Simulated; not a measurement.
# WSeS: the cost of one run

Computed with an electronic-structure code (DFT PBEsol+U (U_eff = 7 eV on W d), plane waves, PAW, no spin–orbit coupling unless a run says so, unless a step's input says otherwise).

3 further runs of the same task are left out: 3 that didn't finish.

### 1 The starting structure

The structure is trigonal, space group P3m1 (No. 156). The conventional cell has a = 3.248 Å, b = 3.248 Å, c = 22.773 Å, α = 90.00°, β = 90.00°, γ = 120.00°. S (site symmetry 3m) has 3 W at 2.42 Å as nearest neighbours. Around S (site symmetry 3m) lie 3 W at 2.43 Å. Se (site symmetry 3m) has 3 W at 2.52 Å as nearest neighbours. W (site symmetry 3m) has 6 S at 2.42 to 2.43 Å as nearest neighbours. W (site symmetry 3m) is surrounded by 6 Se at 2.52 Å.

As a file:

```xyz
6
Lattice="3.2478 0.0000 0.0000 -1.6239 2.8127 0.0000 0.0000 0.0000 22.7734" Properties=species:S:1:pos:R:3 pbc="T T T"
S     0.0000    1.8751    1.8912
S     0.0000    1.8751    4.9669
Se    0.0000    0.0000   11.9647
Se    0.0000    0.0000    8.5902
W     0.0000    0.0000    3.4285
W     0.0000    1.8751   10.2781
```

### 2 Ferromagnetic start, free, symmetry kept, no search

input.yaml reads:

```yaml
crystal:
  lattice:
    - [3.24783075, 0.0, 0.0]
    - [-1.62391537, 2.81270394, 0.0]
    - [0.0, 0.0, 22.77338333]
  atoms:
    - { symbol: S, position: [0.3333333333, 0.6666666667, 0.08304627] }
    - { symbol: S, position: [0.3333333333, 0.6666666667, 0.21810246] }
    - { symbol: Se, position: [0.0, 0.0, 0.52538137] }
    - { symbol: Se, position: [0.0, 0.0, 0.37720394] }
    - { symbol: W, position: [0.0, 0.0, 0.15054715], spin: 2.0 }
    - { symbol: W, position: [0.3333333333, 0.6666666667, 0.4513228], spin: 2.0 }
basis:
  ecutwfc: 420
  ecutrho_ratio: 4
kpoints:
  mp_grid: { grid: [7, 7, 1] }
hamiltonian:
  xc: pbesol
  hubbard:
    sites: [{ site: 4, l: d, u_eff: 7.0 }, { site: 5, l: d, u_eff: 7.0 }]
scf:
  occupations: { method: gaussian, width: 0.05 }
  lower_state_search: "off"
  max_iter: 150
output:
  forces: true
  stress: true
  eigenvalues: true
  populations: true
  hubbard: { sites: [{ site: 4, l: d }, { site: 5, l: d }] }
magnetization:
  spin_polarized: true
```

Run with:

```bash
dft run input.yaml --threads 4 --pin off --max-ram 6144MiB --backend cpu --events-out ev --progress --plain --runs-dir out
```

What time and memory should one allow on 4 threads of Arm Neoverse V1, shared host?

About 26 s, with a peak of 0.67 GiB.
